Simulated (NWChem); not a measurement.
C3H7O cation; SMILES CC(C)=[OH+]

Computed with NWChem. Pople sets run with spherical d functions. STO-3G and 3-21G are far too small for this property and stand as cheap habits. Geometry: optimised at PBE0/def2-SVP. Field at 589 nm.

| level | isotropic polarisability (bohr³) | anisotropy (bohr³) |
|---|---|---|
| B3LYP/STO-3G | 21.2 | 12.9 |
| B3LYP/6-31G* | ___ | 13.5 |
| B3LYP/def2-SVP | 34.8 | 13.6 |
| B3LYP/def2-SVPD | 38.9 | 13.1 |
| B3LYP/aug-cc-pVDZ | 39.4 | 13.3 |

Q: Fill in the missing entries.

A: 
- B3LYP/6-31G*, isotropic polarisability (bohr³): 34.1
